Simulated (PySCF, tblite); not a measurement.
**C4H12BN: geometry, infrared bands and NMR shifts**

What infrared bands and NMR shifts should C4H12BN (`C=C[B@H-]([NH3+])CC`) show?

Programs: tblite 0.8.0 and PySCF 2.14.0, with density-fitted response routines of our own. Each step states its level of theory. These are calculated values for one molecule in the gas phase, unless marked as measured. Atoms are numbered from 0 throughout.

## Step 1: Starting geometry

18 atoms, charge 0, multiplicity 1; geometry from: force field or distance geometry start.

Bonds of the start (Å): C0–C1 1.33, C1–B2 1.53, B2–N3 1.52, B2–C4 1.60, C4–C5 1.49, C0–H6 1.09, C0–H7 1.09, C1–H8 1.09, B2–H9 1.21, N3–H10 1.05, N3–H11 1.05, N3–H12 1.04, C4–H13 1.11, C4–H14 1.13, C5–H15 1.12, C5–H16 1.11, C5–H17 1.11.

## Step 2: Optimising the geometry with GFN2-xTB

The job: settings as JSON, then the geometry in Å.

```
{"job": {"kind": "relax", "xc": "GFN2-xTB", "basis": "xTB"}, "charge": 0, "multiplicity": 1}
C      1.180300    -1.620100     0.223400
C      1.138600    -0.715000    -0.745000
B      0.485300     0.651600    -0.499600
N      0.911100     1.378500     0.761200
C     -1.110800     0.583500    -0.488000
C     -1.688100    -0.648700     0.123700
H      1.627500    -2.603900     0.122300
H      0.724000    -1.366000     1.181000
H      1.590300    -0.914600    -1.717000
H      0.777100     1.364900    -1.430300
H      1.492600     2.204700     0.470500
H      0.044100     1.725600     1.244500
H      1.391500     0.755400     1.440300
H     -1.493500     1.462900     0.072500
H     -1.491200     0.667400    -1.548700
H     -2.779000    -0.688300    -0.130300
H     -1.575900    -0.668100     1.229800
H     -1.232700    -1.563500    -0.321900
```

Launch:

```sh
$ OMP_NUM_THREADS=1 python probes_run.py task.json out
```

The driver reads the jobs from task.json and runs them one after another.

The log of the run:

```text
step      E/eV     max force
  0    -510.41878    3.092
  1    -510.73517    1.226
  2    -510.81769    0.937
  3    -510.87775    0.708
  4    -510.93444    0.551
  5    -510.96770    0.436
  6    -510.98712    0.308
  7    -511.00208    0.310
  8    -511.01154    0.223
  9    -511.01897    0.295
 10    -511.02575    0.265
 11    -511.03169    0.180
 12    -511.03582    0.162
 13    -511.03946    0.186
 14    -511.04409    0.265
 15    -511.04979    0.252
 16    -511.05570    0.196
 17    -511.06102    0.190
 18    -511.06593    0.199
 19    -511.07096    0.241
 20    -511.07543    0.187
 21    -511.07860    0.117
 22    -511.08115    0.131
 23    -511.08397    0.142
 24    -511.08753    0.173
 25    -511.09191    0.177
 26    -511.09676    0.166
 27    -511.10165    0.154
 28    -511.10597    0.151
 29    -511.10910    0.135
 30    -511.11112    0.104
 31    -511.11267    0.091
 32    -511.11429    0.102
 33    -511.11630    0.133
 34    -511.11868    0.132
 35    -511.12109    0.102
 36    -511.12331    0.096
 37    -511.12553    0.120
 38    -511.12806    0.139
 39    -511.13089    0.126
 40    -511.13371    0.115
 41    -511.13647    0.110
 42    -511.13948    0.150
 43    -511.14240    0.182
 44    -511.14453    0.129
 45    -511.14659    0.123
 46    -511.14862    0.091
 47    -511.15017    0.126
 48    -511.15180    0.113
 49    -511.15309    0.092
 50    -511.15416    0.067
 51    -511.15523    0.114
 52    -511.15633    0.124
 53    -511.15719    0.077
 54    -511.15794    0.071
 55    -511.15873    0.061
 56    -511.15995    0.109
 57    -511.16106    0.097
 58    -511.16215    0.085
 59    -511.16323    0.097
 60    -511.16443    0.084
 61    -511.16567    0.084
 62    -511.16691    0.076
 63    -511.16818    0.085
 64    -511.16959    0.099
 65    -511.17103    0.102
 66    -511.17243    0.094
 67    -511.17393    0.101
 68    -511.17563    0.127
 69    -511.17775    0.132
 70    -511.18049    0.146
 71    -511.18438    0.111
 72    -511.18745    0.144
 73    -511.18960    0.132
 74    -511.19142    0.134
 75    -511.19084    0.224
 76    -511.19453    0.087
 77    -511.19568    0.086
 78    -511.19830    0.092
 79    -511.20036    0.136
 80    -511.20254    0.107
 81    -511.20392    0.073
 82    -511.20430    0.124
 83    -511.20526    0.061
 84    -511.20606    0.062
 85    -511.20742    0.061
 86    -511.20827    0.060
 87    -511.20910    0.054
 88    -511.20953    0.061
 89    -511.21000    0.058
 90    -511.21051    0.054
 91    -511.21125    0.051
 92    -511.21182    0.047
 93    -511.21219    0.066
 94    -511.21253    0.047
 95    -511.21298    0.044
 96    -511.21341    0.052
 97    -511.21376    0.055
 98    -511.21408    0.047
 99    -511.21433    0.036
100    -511.21450    0.029
101    -511.21463    0.032
102    -511.21475    0.031
103    -511.21489    0.030
104    -511.21501    0.025
105    -511.21511    0.026
106    -511.21521    0.022
107    -511.21532    0.027
108    -511.21550    0.036
109    -511.21573    0.037
110    -511.21599    0.031
111    -511.21619    0.026
112    -511.21632    0.026
113    -511.21642    0.026
114    -511.21655    0.026
115    -511.21670    0.029
116    -511.21686    0.028
117    -511.21699    0.023
118    -511.21711    0.022
119    -511.21723    0.024
120    -511.21733    0.025
121    -511.21741    0.022
122    -511.21748    0.018
123    -511.21755    0.017
124    -511.21762    0.019
125    -511.21771    0.023
126    -511.21781    0.017
127    -511.21788    0.016
128    -511.21793    0.014
129    -511.21796    0.019
130    -511.21798    0.017
131    -511.21800    0.009
```

The steps of the relaxation: (not every step is listed)

```
step  energy from step 0 (eV)  largest force (eV/Å)
   0                   0.0000                3.0920
   1                  -0.3164                1.2263
   2                  -0.3989                0.9375
   3                  -0.4590                0.7077
   4                  -0.5157                0.5506
   5                  -0.5489                0.4362
   6                  -0.5683                0.3084
   7                  -0.5833                0.3098
   8                  -0.5928                0.2233
  19                  -0.6522                0.2413
  30                  -0.6923                0.1035
  41                  -0.7177                0.1101
  52                  -0.7375                0.1241
  63                  -0.7494                0.0853
  74                  -0.7726                0.1343
  85                  -0.7886                0.0613
  96                  -0.7946                0.0518
 107                  -0.7965                0.0273
 118                  -0.7983                0.0225
 126                  -0.7990                0.0166
 127                  -0.7991                0.0159
 128                  -0.7991                0.0144
 129                  -0.7992                0.0189
 130                  -0.7992                0.0170
 131                  -0.7992                0.0089
```

Close pairs (by a distance rule), those that changed most:

```
  bond  before (Å)  after (Å)  change (Å)
 B2–N3       1.516      1.643      +0.126
 C1–B2       1.534      1.595      +0.061
 C4–C5       1.492      1.531      +0.039
C4–H14       1.130      1.091      -0.039
N3–H11       1.052      1.013      -0.038
N3–H10       1.051      1.013      -0.038
 B2–C4       1.598      1.634      +0.037
C5–H15       1.121      1.090      -0.031
```

The next job starts from the end point, and lists it.

## Step 3: Harmonic vibrations with GFN2-xTB

The job: settings as JSON, then the geometry in Å.

```
{"job": {"kind": "ir", "xc": "GFN2-xTB", "basis": "xTB"}, "charge": 0, "multiplicity": 1}
C      1.814168    -1.472150     0.087327
C      1.131383    -0.741753    -0.782760
B      0.417003     0.669237    -0.572685
N      0.686461     1.122574     0.982858
C     -1.206265     0.577461    -0.738266
C     -1.897727    -0.397051     0.218595
H      2.259134    -2.424326    -0.166021
H      1.982329    -1.171583     1.114216
H      1.040933    -1.157543    -1.781866
H      0.894839     1.526601    -1.253163
H      1.684311     1.209379     1.136210
H      0.214330     1.999192     1.171830
H      0.307431     0.382613     1.564222
H     -1.670965     1.561854    -0.619341
H     -1.435467     0.262830    -1.757669
H     -2.948439    -0.525013    -0.041057
H     -1.864118    -0.043075     1.250794
H     -1.418102    -1.372929     0.175121
```

The log of the run:

```text
mode    cm-1     km/mol
  1      68.8      1.13
  2      77.5      3.51
  3     152.6      0.08
  4     183.2      1.46
  5     229.0     15.24
  6     239.8     16.99
  7     278.6      2.40
  8     391.1      7.85
  9     449.1      5.00
 10     569.9      2.19
 11     635.7     35.19
 12     700.3     15.31
 13     739.2     31.92
 14     798.1     49.05
 15     817.1     19.98
 16     883.0      5.22
 17     897.0     12.51
 18     996.0     18.13
 19    1012.9     40.65
 20    1020.0     28.04
 21    1053.6      4.21
 22    1072.5     61.62
 23    1095.4     46.88
 24    1136.0     73.58
 25    1200.4    218.36
 26    1262.2      8.72
 27    1296.5      0.84
 28    1316.9      3.31
 29    1413.3      0.73
 30    1452.6      1.98
 31    1482.8     45.43
 32    1495.3     52.63
 33    1516.5      1.62
 34    1519.7      1.89
 35    1533.3      3.78
 36    1684.5      0.76
 37    2422.6    253.44
 38    2931.5    110.54
 39    2969.4     58.27
 40    2992.5     69.21
 41    3003.1     76.66
 42    3013.6     31.38
 43    3024.9     42.75
 44    3026.2    181.58
 45    3054.0     97.21
 46    3417.7      9.11
 47    3439.9     19.32
 48    3451.9     13.22
```

Which atoms move in the most intense modes:

```
cm⁻¹  km/mol                                  atoms
1136    73.6                       B2 36 %, H9 30 %
1200   218.4  H12 31 %, H11 28 %, H10 27 %, N3 14 %
2423   253.4                                H9 93 %
2932   110.5                               H13 88 %
2992    69.2                               H14 77 %
3003    76.7                               H15 77 %
3026   181.6                                H7 83 %
3054    97.2                                H6 88 %
```

## Step 4: Nuclear shieldings: PBE0/pcSseg-1

Same as in step 3 but for these lines:

```diff
@@ -1,2 +1,2 @@
-{"job": {"kind": "ir", "xc": "GFN2-xTB", "basis": "xTB"}, "charge": 0, "multiplicity": 1}
+{"job": {"kind": "nmr", "xc": "PBE0", "basis": "pcSseg-1"}, "charge": 0, "multiplicity": 1}
 C      1.814168    -1.472150     0.087327
```

With the program's defaults for keys left out, this is: GIAO PBE0/pcSseg-1 NMR shielding, non-relativistic, gas phase.

The log of the run:

```text
coarse grid: 13936 points
cycle   1  E = -238.7922881422  dE =  4.349e-01  |g| = 5.535e-01  |ddm| = 3.492e+00
cycle   2  E = -238.7693784285  dE =  2.291e-02  |g| = 6.412e-01  |ddm| = 1.379e+00
cycle   3  E = -238.8834475441  dE = -1.141e-01  |g| = 9.784e-02  |ddm| = 7.863e-01
cycle   4  E = -238.8854836545  dE = -2.036e-03  |g| = 4.027e-02  |ddm| = 9.830e-02
cycle   5  E = -238.8858694587  dE = -3.858e-04  |g| = 9.410e-03  |ddm| = 3.841e-02
cycle   6  E = -238.8858928791  dE = -2.342e-05  |g| = 1.968e-03  |ddm| = 1.175e-02
cycle   7  E = -238.8858937922  dE = -9.131e-07  |g| = 5.271e-04  |ddm| = 2.196e-03
final grid: 131496 points
cycle   8  E = -238.9166771957  dE = -6.108e-05  |g| = 9.359e-03  |ddm| = 3.478e-02
cycle   9  E = -238.9166703509  dE =  6.845e-06  |g| = 1.091e-02  |ddm| = 1.789e-02
cycle  10  E = -238.9166994767  dE = -2.913e-05  |g| = 8.130e-04  |ddm| = 9.389e-03
cycle  11  E = -238.9166996099  dE = -1.333e-07  |g| = 3.360e-04  |ddm| = 8.423e-04
cycle  12  E = -238.9166996360  dE = -2.610e-08  |g| = 1.007e-04  |ddm| = 3.293e-04
cycle  13  E = -238.9166996385  dE = -2.499e-09  |g| = 3.107e-05  |ddm| = 1.213e-04
cycle  14  E = -238.9166996388  dE = -2.270e-10  |g| = 4.134e-06  |ddm| = 2.782e-05
converged SCF energy = -238.9166996388

GIAO shielding tensors (ppm)
atom      isotropic    diamagn.    paramagn.     s11        s22        s33       span
  0 C       71.733     255.745    -184.012    -43.488     90.616    168.071    211.559
  1 C       20.469     257.675    -237.206   -115.066      4.096    172.378    287.444
  2 B      115.953     186.167     -70.214    105.674    117.562    124.623     18.949
  3 N      224.429     318.343     -93.913    208.712    228.611    235.965     27.252
  4 C      172.922     248.288     -75.366    169.875    171.587    177.303      7.428
  5 C      177.491     248.337     -70.846    170.647    175.118    186.708     16.061
  6 H       26.222      29.724      -3.502     23.421     24.793     30.452      7.031
  7 H       27.092      33.885      -6.793     23.862     25.849     31.566      7.704
  8 H       24.670      32.016      -7.346     21.021     25.198     27.791      6.769
  9 H       28.967      30.483      -1.516     26.529     28.486     31.886      5.356
 10 H       28.653      30.209      -1.557     22.319     24.832     38.807     16.489
 11 H       29.200      30.423      -1.223     23.182     25.646     38.771     15.589
 12 H       28.378      33.241      -4.864     23.169     26.035     35.929     12.759
 13 H       31.379      32.064      -0.685     27.314     29.430     37.394     10.079
 14 H       31.028      31.796      -0.768     26.660     28.710     37.715     11.055
 15 H       30.504      29.198       1.306     25.456     27.940     38.117     12.661
 16 H       31.696      32.025      -0.328     26.960     31.020     37.109     10.149
 17 H       30.773      31.652      -0.879     25.601     30.782     35.934     10.333
```

Wall time 28 s (1 thread of Arm Neoverse V1, shared host); peak memory 0.74 GiB.

The references, computed at this level on geometries of the same kind, shield at (ppm): 1H TMS 31.72, 13C TMS 186.9, 15N NH3 267.7, 11B BF3·OEt2 100.1. Their shielding less the atom's gives the shift. The references are single molecules in the gas phase, so shifts against H2O, NH3, PH3, H3PO4 or CFCl3 are not on the usual liquid scales and can be off by tens of ppm. Atoms listed in one row are averaged.

```
        atoms                                     environment  σ (ppm)  δ (ppm)  δ scaled to CDCl3
           C1                                       alkene CH     20.5    166.5              160.5
           C0                            terminal =CH2 carbon     71.7    115.2              110.5
           C4                             sp3 CH2 bonded to B    172.9     14.0               11.8
           C5                                   methyl carbon    177.5      9.4                7.3
           H8                        hydrogen on an alkene CH    24.67     7.05               6.75
           H6              hydrogen on a terminal =CH2 carbon    26.22     5.49               5.29
           H7              hydrogen on a terminal =CH2 carbon    27.09     4.62               4.47
H10, H11, H12  hydrogen on a donor nitrogen of a Lewis adduct    28.74     2.97                  –
           H9            hydrogen on a boron bonded to 2 C, N    28.97     2.75                  –
H15, H16, H17                     hydrogen on a methyl carbon    30.99     0.73               0.79
          H14              hydrogen on an sp3 CH2 bonded to B    31.03     0.69               0.75
          H13              hydrogen on an sp3 CH2 bonded to B    31.38     0.34               0.42
           B2                       boron bonded to 2 C, N, H    116.0    -15.9                  –
           N3                donor nitrogen of a Lewis adduct    224.4     43.3                  –
```

The scaled column applies a straight-line fit of computed shieldings to shifts measured in CDCl3 (root-mean-square error 0.16 ppm for H, 1.9 ppm for C).

The run also stored atomic charges by several schemes (e):

```
atoms  Mulliken    IAO  Hirshfeld  ESP fit
   C0     -0.24  -0.36      -0.14    -0.46
   C1     -0.36  -0.22      -0.11    -0.22
   B2      0.28  -0.06       0.01     0.26
   N3     -0.36  -0.42      -0.08    -0.76
   C4     -0.47  -0.38      -0.15     0.04
   C5     -0.30  -0.41      -0.13    -0.10
```

Mayer bond orders: C0–C1 1.96, C1–B2 0.92, B2–N3 0.55, B2–C4 0.92, C4–C5 1.05.

## Step 5: What came out

| quantity | value |
| --- | --- |
| strongest single infrared mode (GFN2-xTB) | 2423 cm⁻¹, 253 km/mol |
| zero-point energy (GFN2-xTB) | 99.2 kcal/mol |
| 13C shifts against TMS (PBE0/pcSseg-1) | 166.5, 115.2, 14.0, 9.4 ppm |
| 1H shifts against TMS (PBE0/pcSseg-1, means over atoms taken as alike) | 7.05, 5.49, 4.62, 2.97, 2.75, 0.73, 0.69, 0.34 ppm |
| 11B shifts against BF3·OEt2 (PBE0/pcSseg-1) | -15.9 ppm |
| 15N shifts against NH3 (PBE0/pcSseg-1) | 43.3 ppm |

**Reading.** Over 131 steps the energy fell by 0.799 eV; of the close pairs, B2–N3 changed most, 1.516 to 1.643 Å. No mode is imaginary among the 48: a minimum at this level. The strongest single mode, at 2423 cm⁻¹, moves mainly H9. Unscaled tight-binding wavenumbers are off by several per cent, some by more. Its intensities can rank the bands wrongly. The most deshielded hydrogen is H8 (hydrogen on an alkene CH), at 7.05 ppm: olefinic region. At PBE0/pcSseg-1: Shielding is most anisotropic at C1 (span 287 ppm, paramagnetic term -237 ppm).
